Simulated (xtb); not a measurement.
**GFN2-xTB run of C2H4OSi (SMILES OC#C[SiH3])**

Wanted: a geometry optimisation of C2H4OSi. 

The calculation is run with xtb 6.7.1 later snapshot.

1 further run of the same task is left out (set aside as unsound or not needed).

**1. The system as given**

The species is C2H4OSi (8 atoms), meant as a singlet with charge 0. As SMILES, `OC#C[SiH3]`. All atoms were displaced at random from a relaxed shape. The run starts from this shape.

Bond lengths: O1–C2 1.345 Å, C2–C3 1.274 Å, C3–Si4 1.787 Å, O1–H5 0.954 Å, Si4–H6 1.454 Å, Si4–H7 1.493 Å, Si4–H8 1.551 Å. Angles: O1–C2–C3 167.7°, C2–C3–Si4 171.8°, C2–O1–H5 105.5°, C3–Si4–H6 107.0°, C3–Si4–H7 108.7°, C3–Si4–H8 112.4°, H6–Si4–H7 107.2°, H6–Si4–H8 110.3°, H7–Si4–H8 111.0°.

**2. A structure relaxation at GFN2-xTB**

.CHRG

```
0
```

.UHF

```
0
```

xcontrol

```
$opt
   engine=inertial
$end
```

mol.coord

```
$coord
      4.974080413456      1.874381548494      0.892139703436  o
      2.620539908802      1.084589411968      0.347671812409  c
      0.403607705698      0.148664754224      0.312636290058  c
     -2.668992486638     -1.147800750836     -0.216997250891  si
      5.596386123557      2.617799805922     -0.627313484331  h
     -4.379345807514      0.096281546050      1.536252853015  h
     -3.502380604859     -0.463209667668     -2.824724816568  h
     -2.741066641031     -4.050268900172      0.179977516109  h
$end
```

Launch:

```bash
$ xtb --opt tight --input xcontrol -P 1 -- mol.coord > out.txt 2> xtb.err
```

Standard output:

```text
* xtb version 6.7.1
   ID    Z sym.   atoms
    1    8 o      1
    2    6 c      2, 3
    3   14 si     4
    4    1 h      5-8

           -------------------------------------------------
          |                Calculation Setup                |
           -------------------------------------------------

          program call               : xtb --opt tight --input xcontrol -P 1 -- mol.coord
          coordinate file            : mol.coord
          omp threads                :                     1

           -------------------------------------------------
          |                 G F N 2 - x T B                 |
           -------------------------------------------------

      * Hamiltonian:
        H0-scaling (s, p, d)           1.850000    2.230000    2.230000
        zeta-weighting                 0.500000
      * Dispersion:
        s8                             2.700000
        a1                             0.520000
        a2                             5.000000
        s9                             5.000000
      * Repulsion:
        kExp                           1.500000    1.000000
        rExp                           1.000000
      * Coulomb:
        alpha                          2.000000
        third order                    shell-resolved
        anisotropic                    true
        a3                             3.000000
        a5                             4.000000
        cn-shift                       1.200000
        cn-exp                         4.000000
        max-rad                        5.000000

          ...................................................
          :                      SETUP                      :
          :.................................................:
          :  # basis functions                  26          :
          :  # atomic orbitals                  25          :
          :  # shells                           13          :
          :  # electrons                        22          :
          :  max. iterations                   250          :
          :  Hamiltonian                  GFN2-xTB          :
          :  restarted?                      false          :
          :  GBSA solvation                  false          :
          :  PC potential                    false          :
          :  electronic temp.          300.0000000     K    :
          :  accuracy                    1.0000000          :
          :  -> integral cutoff          0.2500000E+02      :
          :  -> integral neglect         0.1000000E-07      :
          :  -> SCF convergence          0.1000000E-05 Eh   :
          :  -> wf. convergence          0.1000000E-03 e    :
          :  Broyden damping             0.4000000          :
          :  net charge                          0          :
          :  unpaired electrons                  0          :
          ...................................................

 iter      E             dE          RMSdq      gap      omega  full diag
   1    -12.0926920 -0.120927E+02  0.742E+00    4.73       0.0  T
   2    -12.0840375  0.865453E-02  0.514E+00    4.28       1.0  T
   3    -12.0651897  0.188478E-01  0.401E+00    4.64       1.0  T
[... 8 lines of this table left out ...]
  12    -12.1754547  0.438938E-10  0.263E-04    4.46     134.5  T

   *** convergence criteria satisfied after 12 iterations ***

         #    Occupation            Energy/Eh            Energy/eV
      -------------------------------------------------------------
         1        2.0000           -0.7194885             -19.5783
       ...           ...                  ...                  ...
         5        2.0000           -0.5554500             -15.1146
         6        2.0000           -0.5236940             -14.2504
         7        2.0000           -0.4342641             -11.8169
[... 8 lines of this table left out ...]
        16                         -0.1309280              -3.5627
       ...                                ...                  ...
        25                          1.0609825              28.8708
      -------------------------------------------------------------
                  HL-Gap            0.1638780 Eh            4.4593 eV
             Fermi-level           -0.3039505 Eh           -8.2709 eV

 SCC (total)                   0 d,  0 h,  0 min,  0.003 sec
 SCC setup                      ...        0 min,  0.000 sec (  1.799%)
 Dispersion                     ...        0 min,  0.000 sec (  0.949%)
 classical contributions        ...        0 min,  0.000 sec (  0.176%)
 integral evaluation            ...        0 min,  0.000 sec ( 13.054%)
 iterations                     ...        0 min,  0.002 sec ( 59.947%)
 molecular gradient             ...        0 min,  0.001 sec ( 22.369%)
 printout                       ...        0 min,  0.000 sec (  1.389%)

[... 24 lines left out ...]
          :   energy convergence        0.1000000E-05 Eh    :
[... 43 lines left out ...]
 * total energy  :   -12.0338145 Eh     change    :  -0.3611095E-02 Eh
[... 33 lines left out ...]
 * total energy  :   -12.0368887 Eh     change    :  -0.5963620E-03 Eh
[... 35 lines left out ...]
 * total energy  :   -12.0371112 Eh     change    :  -0.1457858E-03 Eh
[... 35 lines left out ...]
 * total energy  :   -12.0375480 Eh     change    :  -0.2363083E-03 Eh
[... 37 lines left out ...]
 * total energy  :   -12.0380471 Eh     change    :  -0.2475404E-03 Eh
[... 37 lines left out ...]
 * total energy  :   -12.0385357 Eh     change    :  -0.2373787E-03 Eh
[... 35 lines left out ...]
 * total energy  :   -12.0389479 Eh     change    :  -0.1982123E-03 Eh
[... 35 lines left out ...]
 * total energy  :   -12.0393920 Eh     change    :  -0.2378609E-03 Eh
[... 37 lines left out ...]
 * total energy  :   -12.0398990 Eh     change    :  -0.2410395E-03 Eh
[... 37 lines left out ...]
 * total energy  :   -12.0400913 Eh     change    :  -0.5342687E-04 Eh
[... 32 lines left out ...]
 * total energy  :   -12.0401299 Eh     change    :  -0.2526414E-04 Eh
[... 33 lines left out ...]
 * total energy  :   -12.0402062 Eh     change    :  -0.4144239E-04 Eh
[... 34 lines left out ...]
 * total energy  :   -12.0402954 Eh     change    :  -0.4454533E-04 Eh
[... 35 lines left out ...]
 * total energy  :   -12.0403869 Eh     change    :  -0.4525224E-04 Eh
[... 36 lines left out ...]
 * total energy  :   -12.0404705 Eh     change    :  -0.4099196E-04 Eh
[... 37 lines left out ...]
 * total energy  :   -12.0405586 Eh     change    :  -0.4584843E-04 Eh
[... 37 lines left out ...]
 * total energy  :   -12.0406503 Eh     change    :  -0.4380683E-04 Eh
[... 37 lines left out ...]
 * total energy  :   -12.0407255 Eh     change    :  -0.3898424E-04 Eh
[... 36 lines left out ...]
 * total energy  :   -12.0408695 Eh     change    :  -0.8334028E-04 Eh
[... 37 lines left out ...]
 * total energy  :   -12.0410015 Eh     change    :  -0.5520838E-04 Eh
[... 37 lines left out ...]
 * total energy  :   -12.0410951 Eh     change    :  -0.4018018E-04 Eh
[... 36 lines left out ...]
 * total energy  :   -12.0411323 Eh     change    :  -0.2269590E-04 Eh
[... 36 lines left out ...]
 * total energy  :   -12.0411852 Eh     change    :  -0.2541115E-04 Eh
[... 37 lines left out ...]
 * total energy  :   -12.0412217 Eh     change    :  -0.1701388E-04 Eh
[... 35 lines left out ...]
 * total energy  :   -12.0412521 Eh     change    :  -0.1369157E-04 Eh
[... 35 lines left out ...]
 * total energy  :   -12.0412689 Eh     change    :  -0.8720861E-05 Eh
[... 36 lines left out ...]
 * total energy  :   -12.0412851 Eh     change    :  -0.4308746E-05 Eh
[... 33 lines left out ...]
 * total energy  :   -12.0412873 Eh     change    :  -0.1368039E-05 Eh
[... 33 lines left out ...]
 * total energy  :   -12.0412899 Eh     change    :  -0.1144652E-05 Eh
[... 33 lines left out ...]
 * total energy  :   -12.0412913 Eh     change    :  -0.6114540E-06 Eh
[... 33 lines left out ...]
 * total energy  :   -12.0412930 Eh     change    :  -0.1012432E-05 Eh
[... 33 lines left out ...]
 * total energy  :   -12.0412949 Eh     change    :  -0.8037228E-06 Eh
[... 33 lines left out ...]
 * total energy  :   -12.0412975 Eh     change    :  -0.1665781E-05 Eh
[... 34 lines left out ...]
 * total energy  :   -12.0412999 Eh     change    :  -0.6207724E-06 Eh
[... 32 lines left out ...]
 * total energy  :   -12.0413011 Eh     change    :  -0.6101482E-06 Eh
[... 33 lines left out ...]
 * total energy  :   -12.0413025 Eh     change    :  -0.6745282E-06 Eh
[... 33 lines left out ...]
 * total energy  :   -12.0413039 Eh     change    :  -0.7508748E-06 Eh
[... 33 lines left out ...]
 * total energy  :   -12.0413057 Eh     change    :  -0.9308533E-06 Eh
[... 23 lines left out ...]
 final structure:
[... 62 lines left out ...]
   *** convergence criteria satisfied after 3 iterations ***
[... 16 lines left out ...]
 SCC (total)                   0 d,  0 h,  0 min,  0.001 sec
 SCC setup                      ...        0 min,  0.000 sec (  2.217%)
 Dispersion                     ...        0 min,  0.000 sec (  0.772%)
 classical contributions        ...        0 min,  0.000 sec (  0.270%)
 integral evaluation            ...        0 min,  0.000 sec ( 25.867%)
 iterations                     ...        0 min,  0.000 sec ( 22.249%)
 molecular gradient             ...        0 min,  0.001 sec ( 44.463%)
 printout                       ...        0 min,  0.000 sec (  3.604%)

         :::::::::::::::::::::::::::::::::::::::::::::::::::::
         ::                     SUMMARY                     ::
         :::::::::::::::::::::::::::::::::::::::::::::::::::::
         :: total energy             -12.041305711840 Eh    ::
         :: gradient norm              0.000745546589 Eh/a0 ::
         :: HOMO-LUMO gap              5.058316578454 eV    ::
         ::.................................................::
         :: SCC energy               -12.228229972415 Eh    ::
         :: -> isotropic ES            0.027787114568 Eh    ::
         :: -> anisotropic ES          0.006554912457 Eh    ::
         :: -> anisotropic XC          0.005307547924 Eh    ::
         :: -> dispersion             -0.003912767077 Eh    ::
         :: repulsion energy           0.186924260575 Eh    ::
         :: add. restraining           0.000000000000 Eh    ::
         :: total charge              -0.000000000000 e     ::
         :::::::::::::::::::::::::::::::::::::::::::::::::::::

           -------------------------------------------------
          |                Property Printout                |
           -------------------------------------------------

    * Orbital Energies and Occupations

         #    Occupation            Energy/Eh            Energy/eV
      -------------------------------------------------------------
         1        2.0000           -0.7179038             -19.5352
         2        2.0000           -0.7040009             -19.1568
         3        2.0000           -0.6326098             -17.2142
[... 18 lines of this table left out ...]
        22                          0.6523068              17.7502
       ...                                ...                  ...
        25                          1.3892948              37.8046
      -------------------------------------------------------------
                  HL-Gap            0.1858897 Eh            5.0583 eV
             Fermi-level           -0.2912690 Eh           -7.9258 eV

     #   Z          covCN         q      C6AA      α(0)
     1   8          1.660    -0.333    19.599     5.976
     2   6          1.837     0.108    28.483     8.622
     3   6          1.863    -0.201    37.020     9.828
[... 4 lines of this table left out ...]
     8   1          0.918    -0.109     5.876     3.791

 Mol. C6AA /au·bohr⁶  :       1134.492940
 Mol. C8AA /au·bohr⁸  :      36933.553773
 Mol. α(0) /au        :         56.232691

Wiberg/Mayer (AO) data.
largest (>0.10) Wiberg bond orders for each atom

 ---------------------------------------------------------------------------
     #   Z sym  total        # sym  WBO       # sym  WBO       # sym  WBO
 ---------------------------------------------------------------------------
     1   8      2.206 --     2      1.139     5      0.871     3      0.157
     2   6      3.924 --     3      2.707     1      1.139
     3   6      3.932 --     2      2.707     4      0.961     1      0.157
     4  14      3.730 --     3      0.961     8      0.893     6      0.893
                             7      0.892
     5   1      0.906 --     1      0.871
     6   1      0.988 --     4      0.893
     7   1      0.987 --     4      0.892
     8   1      0.988 --     4      0.893
 ---------------------------------------------------------------------------

Topologies differ in total number of bonds
Writing topology from bond orders to xtbtopo.mol

molecular dipole:
                 x           y           z       tot (Debye)
 q only:        0.203       0.220      -0.449
   full:        0.299       0.308      -0.600       1.875
molecular quadrupole (traceless):
                xx          xy          yy          xz          yz          zz
 q only:        1.961       2.628      -0.085      -3.627      -1.524      -1.876
  q+dip:        4.048       4.596      -0.550      -4.981      -2.059      -3.499
   full:        2.804       3.811      -0.210      -5.190      -2.243      -2.594

           -------------------------------------------------
          |                Geometry Summary                 |
           -------------------------------------------------

      molecular mass/u    :       72.1381384
   center of mass at/Å    :        0.2534517       0.0743120       0.1024590
  moments of inertia/u·Å² :        0.6559525E+01   0.2405932E+03   0.2413364E+03
rotational constants/cm⁻¹ :        0.2569947E+01   0.7006696E-01   0.6985118E-01

 * 6 selected distances

     #   Z          #   Z                                           value/Å
     1   8          2   6                                         1.3057253
     2   6          3   6                                         1.2048444
     1   8          5   1                                         0.9639480 (min)
     4  14          6   1                                         1.4648752
     4  14          7   1                                         1.4664500 (max)
     4  14          8   1                                         1.4653026

 * 4 distinct bonds (by element types)

   Z      Z             #   av. dist./Å        max./Å        min./Å
   6 C    6 C           1     1.2048444     1.2048444     1.2048444
   1 H    8 O           1     0.9639480     0.9639480     0.9639480
   6 C    8 O           1     1.3057253     1.3057253     1.3057253
   1 H   14 Si          3     1.4655426     1.4664500     1.4648752

optimized geometry written to: xtbopt.coord

           -------------------------------------------------
          | TOTAL ENERGY              -12.041305711840 Eh   |
          | GRADIENT NORM               0.000745546589 Eh/α |
          | HOMO-LUMO GAP               5.058316578454 eV   |
           -------------------------------------------------

------------------------------------------------------------------------
------------------------------------------------------------------------
 total:
 * wall-time:     0 d,  0 h,  0 min,  0.143 sec
 *  cpu-time:     0 d,  0 h,  0 min,  0.143 sec
 * ratio c/w:     0.999 speedup
 SCF:
 * wall-time:     0 d,  0 h,  0 min,  0.003 sec
 *  cpu-time:     0 d,  0 h,  0 min,  0.003 sec
 * ratio c/w:     1.000 speedup
 ANC optimizer:
 * wall-time:     0 d,  0 h,  0 min,  0.133 sec
 *  cpu-time:     0 d,  0 h,  0 min,  0.133 sec
 * ratio c/w:     0.999 speedup
```

Standard error:

```text
normal termination of xtb
```

It took 0.16 s on 1 thread of Arm Neoverse V2, shared host.

Step by step:

| step | energy from the first frame kept (eV) |
| --- | --- |
| 0 | 0.0000 |
| 4 | -0.2740 |
| 8 | -0.2919 |
| 12 | -0.3188 |
| 16 | -0.3421 |
| 20 | -0.3612 |
| 24 | -0.3643 |
| 28 | -0.3692 |
| 32 | -0.3739 |
| 36 | -0.3784 |
| 40 | -0.3859 |
| 44 | -0.3895 |
| 48 | -0.3919 |
| 52 | -0.3932 |
| 56 | -0.3937 |
| 60 | -0.3938 |
| 64 | -0.3939 |
| 68 | -0.3940 |
| 72 | -0.3941 |
| 76 | -0.3942 |

After the run. Bond lengths: O1–C2 1.306 Å, C2–C3 1.205 Å, C3–Si4 1.838 Å, O1–H5 0.964 Å, Si4–H6 1.465 Å, Si4–H7 1.466 Å, Si4–H8 1.465 Å. Angles: O1–C2–C3 177.0°, C2–C3–Si4 179.2°, C2–O1–H5 111.4°, C3–Si4–H6 109.4°, C3–Si4–H7 107.0°, C3–Si4–H8 109.8°, H6–Si4–H7 110.5°, H6–Si4–H8 110.2°, H7–Si4–H8 110.0°.

**3. Summary of results**

Level: GFN2-xTB.

| quantity | value |
| --- | --- |
| total energy at the end | -12.04131 Eh |
| dipole moment | 1.88 D |
| HOMO energy | -10.46 eV |
| LUMO energy | -5.40 eV |
| HOMO–LUMO gap | 5.06 eV |
| dispersion energy | -10.27 kJ/mol |
| mean polarisability (D4 model) | 56.2 bohr³ |

What this shows: At the final geometry: Bond lengths: O1–C2 1.306 Å, C2–C3 1.205 Å, C3–Si4 1.838 Å, O1–H5 0.964 Å, Si4–H6 1.465 Å, Si4–H7 1.466 Å, Si4–H8 1.465 Å. Angles: O1–C2–C3 177.0°, C2–C3–Si4 179.2°, C2–O1–H5 111.4°, C3–Si4–H6 109.4°, C3–Si4–H7 107.0°, C3–Si4–H8 109.8°, H6–Si4–H7 110.5°, H6–Si4–H8 110.2°, H7–Si4–H8 110.0°. The optimisation took 76 steps and changed the energy by -0.394 eV.
